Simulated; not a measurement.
# Mo2Rh: one candidate of a structure search, part 2 of 3

Aim: relax a trial structure of Mo2Rh and see where it ends.

DFT PBE, scalar-relativistic, plane waves, PAW.

### Step 3. A loose first relaxation

Input file input.yaml:

```yaml
crystal:
  lattice:
    - [4.38301656, 0.0, 0.0]
    - [-2.19150828, 3.79580369, 0.0]
    - [0.0, 0.0, 7.11810699]
  atoms:
    - { symbol: Mo, position: [0.0, 0.0, 0.5] }
    - { symbol: Mo, position: [0.52065677, 0.0, 0.0] }
    - { symbol: Mo, position: [0.0, 0.52065677, 0.0] }
    - { symbol: Mo, position: [0.47934323, 0.47934323, 0.0] }
    - { symbol: Rh, position: [0.0, 0.0, 0.19558776] }
    - { symbol: Rh, position: [0.0, 0.0, 0.80441224] }
basis:
  ecutwfc: 420
kpoints:
  mp_grid: { grid: [6, 6, 4] }
hamiltonian:
  xc: pbe
scf:
  occupations: { method: gaussian, width: 0.1 }
  lower_state_search: "off"
output:
  forces: true
  stress: true
  eigenvalues: true
relax:
  adjacent_minimum: "off"
  f_tol: 0.04
  max_steps: 70
  cell: { stress_tol: 0.4 }
```

Run with:

```sh
$ dft run input.yaml --threads 1 --pin off --max-ram 2560MiB --backend cpu --events-out ev --progress --plain --runs-dir out
```

Log:

```text
Warning: RAYON_NUM_THREADS=1 ignored (pool sized by the plan → 1); use --threads N
Engine: dft, aarch64-unknown-linux-gnu
Pseudopotentials: kind: paw
Pseudopotential: Mo, paw, valence charge 14, recommended cutoff 420 eV (normal), Mo.paw
Pseudopotential: Rh, paw, valence charge 17, recommended cutoff 420 eV (normal), Rh.paw
Functional definition: PBE
  parameter kappa = 0.804
  parameter beta = 0.06672455060314922
  exchange = pbe_x(kappa = kappa, mu = beta*pi^2/3)
  correlation = pbe_c(beta = beta)
Crystal: 6 atoms, lattice volume = 118.424 Å³
Basis set: ecut = 420 eV, 2321 PW (Γ), exchange–correlation on 60×60×96 points (8 copies of the dense FFT grid, shifted against one another)
Bands: 54, of which v1, the nominal top of the filled ones, is band 45 counted from 1 (44 counted from 0)
Symmetry: 12 space group operations
Space group: P-62m (ITA 189), of the structure as read, at distance tolerance 4.9e-5 Å
k-points: 21 of 144 (time reversal used)
Non-local potential: Mo, projectors of the file, l = 0: 3, l = 1: 2, l = 2: 2, l = 3: 1
Non-local potential: Rh, projectors of the file, l = 0: 3, l = 1: 2, l = 2: 2, l = 3: 1
PAW form: soft (Blöchl's): semilocal exchange-correlation on the pseudo side does not see the compensation charge
PAW one-centre angular grid: Mo, 590 points (default); XC on 64 Gauss nodes
PAW one-centre angular grid: Rh, 590 points (default); XC on 64 Gauss nodes
Initial density: superposition of atomic densities (neutral atoms: chi_scale 0, normalization atom), corrected by the library's trained network
Initial wavefunctions: pseudopotential atomic-orbital guess
Functional: x = pbe(κ = 0.804, μ = 0.2195149727645171), c = pbe(β = 0.06672455060314922)
SCF iter   1: F=—  HF=-32614.239302 eV  |F-HF|=—  |Δ(HF+E_count)|=         —  Δρ=1.86e-2  dr2=3.82e-1  ethr=1.77e-3  ⟨swp⟩=6.9  Hψ=4550  notcnv=0
preconditioner: auto → LDOS  [metal: Δε(μ)=0.036 eV  Ē_g=4.945 eV  σ=0.100 eV  W_gap=0.20  n_scr=34 (ndim 8)  ℏωp=22.1 eV  f_vac=0.118  D(μ)=8.37/eV (n_scr^D=98)  β→1.0]
SCF iter   2: F=—  HF=-32614.245818 eV  |F-HF|=—  |Δ(HF+E_count)|=   6.52e-3  Δρ=8.68e-3  dr2=1.06e-1  ethr=4.24e-4  ⟨swp⟩=2.0  Hψ=2234  notcnv=0  defer=46
SCF iter   3: F=—  HF=-32614.230122 eV  |F-HF|=—  |Δ(HF+E_count)|=   1.57e-2  Δρ=2.55e-3  dr2=9.77e-3  ethr=1.18e-4  ⟨swp⟩=2.0  Hψ=1980  notcnv=0  defer=46
SCF iter   4: F=—  HF=-32614.229305 eV  |F-HF|=—  |Δ(HF+E_count)|=   8.16e-4  Δρ=8.66e-4  dr2=1.32e-3  ethr=1.09e-5  ⟨swp⟩=2.2  Hψ=1873  notcnv=0  defer=46
SCF iter   5: F=—  HF=-32614.229353 eV  |F-HF|=—  |Δ(HF+E_count)|=   4.76e-5  Δρ=3.54e-4  dr2=3.38e-4  ethr=1.47e-6  ⟨swp⟩=2.2  Hψ=1839  notcnv=0  defer=46
SCF iter   6: F=—  HF=-32614.229396 eV  |F-HF|=—  |Δ(HF+E_count)|=   4.29e-5  Δρ=2.44e-4  dr2=6.32e-5  ethr=3.76e-7  ⟨swp⟩=2.0  Hψ=1486  notcnv=0  defer=46
SCF iter   7: F=—  HF=-32614.229446 eV  |F-HF|=—  |Δ(HF+E_count)|=   4.98e-5  Δρ=7.23e-5  dr2=1.67e-5  ethr=7.02e-8  ⟨swp⟩=2.0  Hψ=1528  notcnv=0  defer=46
SCF iter   8: F=—  HF=-32614.229446 eV  |F-HF|=—  |Δ(HF+E_count)|=   4.43e-7  Δρ=2.08e-5  dr2=1.69e-6  ethr=1.85e-8  ⟨swp⟩=2.0  Hψ=1170  notcnv=0  defer=46
SCF iter   9: F=-32614.229446 eV  HF=-32614.229446 eV  |F-HF|=1.50e-8  |Δ(HF+E_count)|=   3.66e-8  Δρ=3.13e-6  dr2=2.31e-8  ethr=1.11e-10  ⟨swp⟩=9.2  Hψ=5146  notcnv=0
SCF 1 converged in 9 iterations: F = -32614.229446 eV  dr2 = 2.31e-8
relax step   1: F+E_penalty+E_count = -32614.22944593 eV  Δ(F+E_penalty+E_count) = +0.000e0 eV  max|allowed force component| = 1.531e0 eV/Å  Δτ_max = 0.0000 Å  P = +54.182 GPa  Ω = 118.424 Å³  (9 SCF iters, dr2 threshold 1.00e-7 eV, accepted)
Crystal: 6 atoms, lattice volume = 133.742 Å³
Basis set: ecut = 420 eV, 2647 PW (Γ), exchange–correlation on 60×60×96 points (8 copies of the dense FFT grid, shifted against one another)
Initial density: handed on by an earlier stage of this run
Initial wavefunctions: those handed on with the density
SCF iter   1: F=—  HF=-32618.457732 eV  |F-HF|=—  |Δ(HF+E_count)|=         —  Δρ=4.17e-2  dr2=1.09e1  ethr=3.10e-3  ⟨swp⟩=8.8  Hψ=4562  notcnv=0
preconditioner: auto → LDOS  [metal: Δε(μ)=0.049 eV  Ē_g=4.376 eV  σ=0.100 eV  W_gap=0.27  n_scr=34 (ndim 8)  ℏωp=20.8 eV  f_vac=0.141  D(μ)=11.46/eV (n_scr^D=134)  β→1.0]
SCF iter   2: F=—  HF=-32618.061802 eV  |F-HF|=—  |Δ(HF+E_count)|=   3.96e-1  Δρ=1.19e-2  dr2=4.19e-1  ethr=3.10e-3  ⟨swp⟩=2.0  Hψ=1440  notcnv=0  defer=45
SCF iter   3: F=—  HF=-32618.056059 eV  |F-HF|=—  |Δ(HF+E_count)|=   5.74e-3  Δρ=6.78e-3  dr2=9.83e-2  ethr=4.65e-4  ⟨swp⟩=2.0  Hψ=1750  notcnv=0  defer=45
SCF iter   4: F=—  HF=-32618.043089 eV  |F-HF|=—  |Δ(HF+E_count)|=   1.30e-2  Δρ=1.73e-3  dr2=7.81e-3  ethr=1.09e-4  ⟨swp⟩=2.0  Hψ=1710  notcnv=0  defer=45
SCF iter   5: F=—  HF=-32618.042619 eV  |F-HF|=—  |Δ(HF+E_count)|=   4.70e-4  Δρ=4.70e-4  dr2=1.04e-3  ethr=8.67e-6  ⟨swp⟩=2.0  Hψ=1482  notcnv=0  defer=43
SCF iter   6: F=—  HF=-32618.042607 eV  |F-HF|=—  |Δ(HF+E_count)|=   1.29e-5  Δρ=1.10e-4  dr2=1.46e-5  ethr=1.15e-6  ⟨swp⟩=1.5  Hψ=1173  notcnv=0  defer=43
SCF iter   7: F=—  HF=-32618.042696 eV  |F-HF|=—  |Δ(HF+E_count)|=   9.00e-5  Δρ=6.19e-5  dr2=1.03e-5  ethr=1.62e-8  ⟨swp⟩=2.0  Hψ=1945  notcnv=0  defer=43
SCF iter   8: F=-32618.042696 eV  HF=-32618.042696 eV  |F-HF|=1.44e-7  |Δ(HF+E_count)|=   3.85e-8  Δρ=1.39e-5  dr2=4.25e-7  ethr=6.67e-10  ⟨swp⟩=10.1  Hψ=4910  notcnv=0
SCF 2 converged in 8 iterations: F = -32618.042696 eV  dr2 = 4.25e-7
relax step   2: F+E_penalty+E_count = -32618.04269635 eV  Δ(F+E_penalty+E_count) = -3.813e0 eV  max|allowed force component| = 3.054e-1 eV/Å  Δτ_max = 0.0212 Å  P = +22.827 GPa  Ω = 133.742 Å³  energy of the carried Pulay correction = -5.348e-3 eV  (8 SCF iters, dr2 threshold 6.00e-7 eV, accepted)
Crystal: 6 atoms, lattice volume = 145.838 Å³
Basis set: ecut = 420 eV, 2833 PW (Γ), exchange–correlation on 60×60×96 points (8 copies of the dense FFT grid, shifted against one another)
iter 1 solved again at ethr=2.43e-3 eV; its pass at ethr=3.10e-3 eV (dr2=2.19e0 eV) is discarded
SCF iter   1: F=—  HF=-32619.618459 eV  |F-HF|=—  |Δ(HF+E_count)|=         —  Δρ=1.98e-2  dr2=2.18e0  ethr=2.43e-3  ⟨swp⟩=1.0  Hψ=5883  notcnv=0
preconditioner: auto → LDOS  [metal: Δε(μ)=0.004 eV  Ē_g=3.965 eV  σ=0.100 eV  W_gap=0.02  n_scr=34 (ndim 8)  ℏωp=19.9 eV  f_vac=0.169  D(μ)=15.93/eV (n_scr^D=220)  β→1.0]
SCF iter   2: F=—  HF=-32619.526986 eV  |F-HF|=—  |Δ(HF+E_count)|=   9.15e-2  Δρ=7.51e-3  dr2=1.46e-1  ethr=2.42e-3  ⟨swp⟩=2.0  Hψ=1300  notcnv=0
SCF iter   3: F=—  HF=-32619.521948 eV  |F-HF|=—  |Δ(HF+E_count)|=   5.04e-3  Δρ=4.61e-3  dr2=4.00e-2  ethr=1.62e-4  ⟨swp⟩=2.0  Hψ=1972  notcnv=0  defer=25
SCF iter   4: F=—  HF=-32619.514421 eV  |F-HF|=—  |Δ(HF+E_count)|=   7.53e-3  Δρ=1.19e-3  dr2=4.65e-3  ethr=4.44e-5  ⟨swp⟩=2.0  Hψ=1828  notcnv=0  defer=25
SCF iter   5: F=—  HF=-32619.514255 eV  |F-HF|=—  |Δ(HF+E_count)|=   1.66e-4  Δρ=3.20e-4  dr2=4.02e-4  ethr=5.16e-6  ⟨swp⟩=1.9  Hψ=1132  notcnv=0  defer=25
SCF iter   6: F=—  HF=-32619.514309 eV  |F-HF|=—  |Δ(HF+E_count)|=   5.39e-5  Δρ=1.06e-4  dr2=2.55e-5  ethr=4.47e-7  ⟨swp⟩=2.0  Hψ=1429  notcnv=0  defer=24
SCF iter   7: F=—  HF=-32619.514310 eV  |F-HF|=—  |Δ(HF+E_count)|=   8.29e-7  Δρ=5.02e-5  dr2=6.80e-6  ethr=2.84e-8  ⟨swp⟩=2.0  Hψ=1524  notcnv=0  defer=24
SCF iter   8: F=—  HF=-32619.514310 eV  |F-HF|=—  |Δ(HF+E_count)|=   5.02e-7  Δρ=1.74e-5  dr2=7.99e-7  ethr=7.56e-9  ⟨swp⟩=2.0  Hψ=1409  notcnv=0  defer=24
SCF iter   9: F=-32619.514310 eV  HF=-32619.514310 eV  |F-HF|=1.22e-8  |Δ(HF+E_count)|=   8.61e-8  Δρ=4.06e-6  dr2=4.36e-8  ethr=6.67e-10  ⟨swp⟩=8.9  Hψ=4002  notcnv=0
the search or the solves at the SCF's close seem to have found levels that the self-consistency loop had missed (the run counts 1). By its estimate they hold under 1e-12 electrons; where the run keeps them, the occupations were computed again with them
SCF 3 converged in 9 iterations: F = -32619.514310 eV  dr2 = 4.36e-8
relax step   3: F+E_penalty+E_count = -32619.51431025 eV  Δ(F+E_penalty+E_count) = -1.472e0 eV  max|allowed force component| = 3.993e-1 eV/Å  Δτ_max = 0.0472 Å  P = +7.317 GPa  Ω = 145.838 Å³  energy of the carried Pulay correction = -9.137e-3 eV  (9 SCF iters, dr2 threshold 6.00e-7 eV, accepted)
[... from here on, the SCF cycles and remarks between the steps are left out ...]
relax step   4: F+E_penalty+E_count = -32619.81378304 eV  Δ(F+E_penalty+E_count) = -2.995e-1 eV  max|allowed force component| = 1.072e-1 eV/Å  Δτ_max = 0.0571 Å  P = +0.829 GPa  Ω = 152.103 Å³  energy of the carried Pulay correction = -1.097e-2 eV  (7 SCF iters, dr2 threshold 6.00e-7 eV, accepted)
relax step   5: F+E_penalty+E_count = -32619.82053749 eV  Δ(F+E_penalty+E_count) = -6.754e-3 eV  max|allowed force component| = 1.750e-1 eV/Å  Δτ_max = 0.0074 Å  P = -0.070 GPa  Ω = 153.004 Å³  energy of the carried Pulay correction = -1.122e-2 eV  (7 SCF iters, dr2 threshold 6.00e-7 eV, accepted)
relax step   6: F+E_penalty+E_count = -32619.81546339 eV  Δ(F+E_penalty+E_count) = +5.074e-3 eV  max|allowed force component| = 4.841e-2 eV/Å  Δτ_max = 0.0584 Å  P = +0.652 GPa  Ω = 152.006 Å³  energy of the carried Pulay correction = -1.094e-2 eV  (7 SCF iters, dr2 threshold 6.00e-7 eV, rejected (line search))
relax step   7: F+E_penalty+E_count = -32619.82126352 eV  Δ(F+E_penalty+E_count) = -7.260e-4 eV  max|allowed force component| = 5.613e-2 eV/Å  Δτ_max = 0.0284 Å  P = -0.084 GPa  Ω = 152.915 Å³  energy of the carried Pulay correction = -1.120e-2 eV  (9 SCF iters, accepted)
relax step   8: F+E_penalty+E_count = -32619.82312325 eV  Δ(F+E_penalty+E_count) = -1.860e-3 eV  max|allowed force component| = 2.299e-2 eV/Å  Δτ_max = 0.0135 Å  P = -0.024 GPa  Ω = 152.789 Å³  energy of the carried Pulay correction = -1.116e-2 eV  (7 SCF iters, dr2 threshold 1.97e-7 eV, accepted)
relax step   9: F+E_penalty+E_count = -32619.82318110 eV  Δ(F+E_penalty+E_count) = -5.785e-5 eV  max|allowed force component| = 1.113e-2 eV/Å  Δτ_max = 0.0062 Å  P = -0.028 GPa  Ω = 152.836 Å³  energy of the carried Pulay correction = -1.118e-2 eV  (8 SCF iters, accepted)
relax step  10: F+E_penalty+E_count = -32619.88767037 eV  Δ(F+E_penalty+E_count) = -6.449e-2 eV  max|allowed force component| = 1.398e-2 eV/Å  Δτ_max = 0.0000 Å  P = +0.748 GPa  Ω = 152.836 Å³  stress off target by 1.07e0 GPa  SCF on the basis re-selected at this cell (its energy is not comparable with the rows above)  (9 SCF iters)
relax step  11: F+E_penalty+E_count = -32619.89258878 eV  Δ(F+E_penalty+E_count) = -4.918e-3 eV  max|allowed force component| = 1.110e-2 eV/Å  Δτ_max = 0.0113 Å  P = +0.074 GPa  Ω = 153.612 Å³  energy of the carried Pulay correction = -1.578e-4 eV  (6 SCF iters, dr2 threshold 6.00e-7 eV, accepted)
iter 1 solved again at ethr=8.72e-7 eV; its pass at ethr=3.10e-3 eV (dr2=7.85e-4 eV) is discarded
SCF iter   1: F=—  HF=-32619.892358 eV  |F-HF|=—  |Δ(HF+E_count)|=         —  Δρ=7.97e-5  dr2=3.19e-7  ethr=8.72e-7  ⟨swp⟩=3.5  Hψ=6819  notcnv=0
eigensolver tolerance schedule: the retry pair's looser diagonalisation over-reported the residual by 2459.49 of it (diagonalisation noise at 2.25 of the residual, at the tolerance the schedule requests for it); recorded, not acted on — ethr = c·dr2/N_el stays at c = 1.0e-1
preconditioner: auto → LDOS  [metal: Δε(μ)=0.014 eV  Ē_g=3.723 eV  σ=0.100 eV  W_gap=0.08  n_scr=34 (ndim 8)  ℏωp=19.4 eV  f_vac=0.181  D(μ)=17.24/eV (n_scr^D=238)  β→1.0]
SCF iter   2: F=—  HF=-32619.892704 eV  |F-HF|=—  |Δ(HF+E_count)|=   3.47e-4  Δρ=6.77e-6  dr2=1.22e-7  ethr=3.54e-10  ⟨swp⟩=3.4  Hψ=2674  notcnv=0
SCF iter   3: F=—  HF=-32619.892704 eV  |F-HF|=—  |Δ(HF+E_count)|=   4.00e-8  Δρ=3.42e-6  dr2=3.04e-8  ethr=1.36e-10  ⟨swp⟩=2.1  Hψ=1621  notcnv=0
SCF iter   4: F=-32619.892704 eV  HF=-32619.892704 eV  |F-HF|=1.12e-9  |Δ(HF+E_count)|=   3.54e-8  Δρ=7.77e-7  dr2=1.53e-9  ethr=4.27e-12  ⟨swp⟩=4.1  Hψ=4546  notcnv=0
SCF 12 converged in 4 iterations: F = -32619.892704 eV  dr2 = 1.53e-9
relax step  12: F+E_penalty+E_count = -32619.89270432 eV  Δ(F+E_penalty+E_count) = -1.155e-4 eV  max|allowed force component| = 1.113e-2 eV/Å  Δτ_max = 0.0000 Å  P = +0.072 GPa  Ω = 153.612 Å³  stress off target by 1.21e-1 GPa  SCF on the basis re-selected at this cell (its energy is not comparable with the rows above)  (4 SCF iters)
basis re-selected at this cell: Δ(F+E_penalty+E_count) = -1.155e-4 eV, ΔP = -0.002 GPa vs the last step (what re-selecting the basis moved, of the pressure what is left beyond the Pulay correction that the steps carried, after the strain that the cell walked since its last selection, with what the two solves' SCF thresholds leave and, on support functions, any second-order correction that the steps lacked; it is no measure of the basis error at this ecutwfc). This SCF's stress stands 1.21e-1 GPa from its target on what of the cell is left free (relax.cell.stress_tol is 4.00e-1 GPa) and its largest allowed force component is 1.11e-2 eV/Å (relax.f_tol is 4.00e-2 eV/Å): within both
SCF converged after 4 iterations
Free energy (F): -32619.892704 eV
Harris-Foulkes:  -32619.892704 eV  (|F-HF|=1.12e-9)
Internal energy: -32619.806516 eV  (E = F + TS)
E sigma→0 (E₀):  -32619.849610 eV
Entropy (-TS):   -0.086188 eV (-14.365 meV/atom)
Fermi energy:    10.811051 eV
--- Per-component energies (eV) ---
  E_band       = -1335.483655
  E_kinetic    = 2911.213220
  E_local      = -14145.913147  (includes V_loc(G=0)·N_el)
  E_nonlocal   = 1293.420689
  E_hartree    = 5595.816611
  E_xc         = -1168.728280
  E_vxc        = -1460.766923  (∫ρ·V_xc dr)
  E_paw        = -19983.752239  (= ΣΔE_a)
  E_vpaw       = -1125.075495  (= ΣTr[D̂ρ^β])
  E_aug_tail   = 0.001931  (compensation charges beyond the density's cutoff)
  E_ewald      = -7121.865303
  E_smearing   = -0.086188  (= −TS)
  E_closure    = 0.000000  (closes the sum)
  Σ components = -32619.892704   (vs F -32619.892704, Δ=0.00e0)
--- Forces (eV/Å), atoms counted from 1 ---
  atom   1  Mo     0.00000000     0.00000000    -0.00000000
  atom   2  Mo     0.00163071     0.00000000    -0.00000000
  atom   3  Mo    -0.00081536     0.00141224     0.00000000
  atom   4  Mo    -0.00081536    -0.00141224    -0.00000000
  atom   5  Rh    -0.00000000     0.00000000     0.01113332
  atom   6  Rh    -0.00000000     0.00000000    -0.01113332
  max |Σ_I F_I| component: 2.91e-17 eV/Å
--- Stress (GPa, compression-positive) ---
        0.121426       0.000000      -0.000000
        0.000000       0.121426       0.000000
       -0.000000       0.000000      -0.025384
  P = ⅓ Tr σ = 0.0725 GPa (0.725 kbar)
--- Band table (eV; the first three rows and the last of 21) ---
  k-point 0: bands = ["-67.7942", "-67.7628", "-50.4031", "-50.2772", "-49.8485", "-49.8485", "-36.1902", "-35.9877", "-35.5420", "-35.5420", "-35.5063", "-35.5063", "-25.6088", "-24.7433", "-24.7433", "-24.7255", "-24.3921", "-24.3921", "-24.3342", "-23.9787", "-23.9787", "-23.4721", "-23.0866", "-23.0866", "4.5311", "5.5011", "6.1901", "6.4740", "6.4740", "7.2709", "7.4081", "7.4081", "7.4137", "7.4137", "8.1957", "8.4700", "8.6526", "8.6526", "8.8203", "8.8203", "8.9907", "8.9907", "10.7115", "10.7619", "10.7619", "11.0290", "12.2320", "12.2320", "12.6811", "12.6811", "12.8929", "12.9287", "13.9733", "13.9733"]
  k-point 1: bands = ["-67.7939", "-67.7632", "-50.4030", "-50.2772", "-49.8485", "-49.8485", "-36.2327", "-35.9432", "-35.5417", "-35.5417", "-35.5066", "-35.5066", "-25.6088", "-24.7432", "-24.7432", "-24.7293", "-24.3921", "-24.3921", "-24.3343", "-23.9787", "-23.9787", "-23.4721", "-23.0866", "-23.0866", "4.7703", "5.5105", "6.3504", "6.4809", "6.4809", "6.8574", "6.8574", "7.2694", "7.9533", "8.0118", "8.0118", "8.1948", "8.7142", "8.7142", "8.9287", "8.9287", "9.0722", "9.0722", "9.9820", "10.7837", "10.7837", "10.9695", "11.7292", "11.7292", "12.2180", "12.2180", "12.9253", "13.9130", "13.9130", "14.1756"]
  k-point 2: bands = ["-67.7935", "-67.7635", "-50.4029", "-50.2772", "-49.8485", "-49.8485", "-36.2649", "-35.9091", "-35.5414", "-35.5414", "-35.5069", "-35.5069", "-25.6088", "-24.7432", "-24.7432", "-24.7331", "-24.3921", "-24.3921", "-24.3344", "-23.9787", "-23.9787", "-23.4721", "-23.0866", "-23.0866", "5.0489", "5.5193", "6.4852", "6.4852", "6.6597", "6.6597", "6.9657", "7.0115", "7.2678", "8.0875", "8.1714", "8.1714", "8.6538", "8.6538", "9.1137", "9.1137", "9.4231", "9.5135", "9.5135", "10.8062", "10.8062", "10.8307", "10.8307", "11.1853", "12.2030", "12.2030", "12.9293", "13.9111", "13.9111", "14.1772"]
  k-point 20: bands = ["-67.7935", "-67.7635", "-50.4029", "-50.0674", "-50.0674", "-49.8493", "-36.2670", "-35.9091", "-35.5377", "-35.5377", "-35.5076", "-35.5076", "-24.7364", "-24.6965", "-24.6965", "-24.4646", "-24.3927", "-24.3927", "-24.1563", "-24.1563", "-23.9791", "-23.8370", "-23.8370", "-23.4164", "5.8517", "5.8517", "6.7771", "6.7819", "7.5976", "7.5976", "7.7210", "8.0544", "8.0544", "8.2923", "8.5010", "8.5744", "8.5744", "8.8466", "8.8466", "9.1655", "9.1655", "9.6151", "9.6151", "10.5788", "10.5788", "10.6139", "10.6139", "11.4725", "11.6449", "11.6636", "11.6636", "12.5391", "12.5391", "12.9034"]
--- Relaxed structure (10 steps of the walk, 9 accepted, 2 SCFs on fresh bases) ---
  F+E_penalty+E_count = -32619.89270432 eV   max|allowed force component| = 1.113e-2 eV/Å   (the final SCF, on the basis selected at the relaxed cell)
  cell:  # Å, volume = 153.6120 Å³
    - [5.004664406990096, -2.3005591682690677e-17, -2.9795354988741422e-33]
    - [-2.502332203495048, 4.3341665138692065, -1.0905856840654772e-33]
    - [-4.838825534983466e-33, -4.838825534983466e-33, 7.081817386389051]
  atoms:
    - { symbol: Mo, position: [2.0554498418156172e-19, 1.1425271289862595e-19, 0.5] }
    - { symbol: Mo, position: [0.5101626726389221, 3.384722423722788e-19, -8.186989441570035e-20] }
    - { symbol: Mo, position: [-5.551115123125783e-17, 0.510162672638922, -8.186989441570035e-20] }
    - { symbol: Mo, position: [0.48983732736107766, 0.4898373273610776, -8.186989441570036e-20] }
    - { symbol: Rh, position: [2.0554498418156494e-19, 1.1425271289862677e-19, 0.1827993501947723] }
    - { symbol: Rh, position: [2.0554498418156372e-19, 1.1425271289862622e-19, 0.8172006498052278] }
```

It took 2.9 min on 1 thread of Arm Neoverse V2, shared host; peak memory 0.44 GiB.

The steps of the relaxation:

```
step  E - E(step 1) (eV/cell)  largest force component (eV/Å)  pressure (GPa)  volume (Å³)
   1                   0.0000                          1.5313           54.18       118.42
   2                  -3.8132                          0.3054           22.83       133.74
   3                  -5.2849                          0.3993            7.32       145.84
   4                  -5.5843                          0.1072            0.83       152.10
   5                  -5.5911                          0.1750           -0.07       153.00
   6                  -5.5860                          0.0484            0.65       152.01
   7                  -5.5918                          0.0561           -0.08       152.92
   8                  -5.5937                          0.0230           -0.02       152.79
   9                  -5.5937                          0.0111           -0.03       152.84
  10                  -5.6582                          0.0140            0.75       152.84
  11                  -5.6631                          0.0111            0.07       153.61
  12                  -5.6633                          0.0111            0.07       153.61
```

Step 1 is the start. Steps 10, 12 each repeat the geometry before them on a plane-wave basis chosen anew, so the energy can jump there without any move. Step 6 was tried and not accepted.

|  | before | after | change |
| --- | --- | --- | --- |
| a (Å) | 4.383 | 5.005 | +14.2 % |
| b (Å) | 4.383 | 5.005 | +14.2 % |
| c (Å) | 7.118 | 7.082 | -0.5 % |
| volume (Å³/atom) | 19.74 | 25.60 | +29.7 % |
| shortest distance (Å) | 2.167 | 2.246 | +3.7 % |
| space group (0.01 Å) | P-62m | P-62m | same |

The run keeps the 12 symmetry operations of the start, so it could not have lowered the symmetry.

(Part 2 of 3 ends here.)
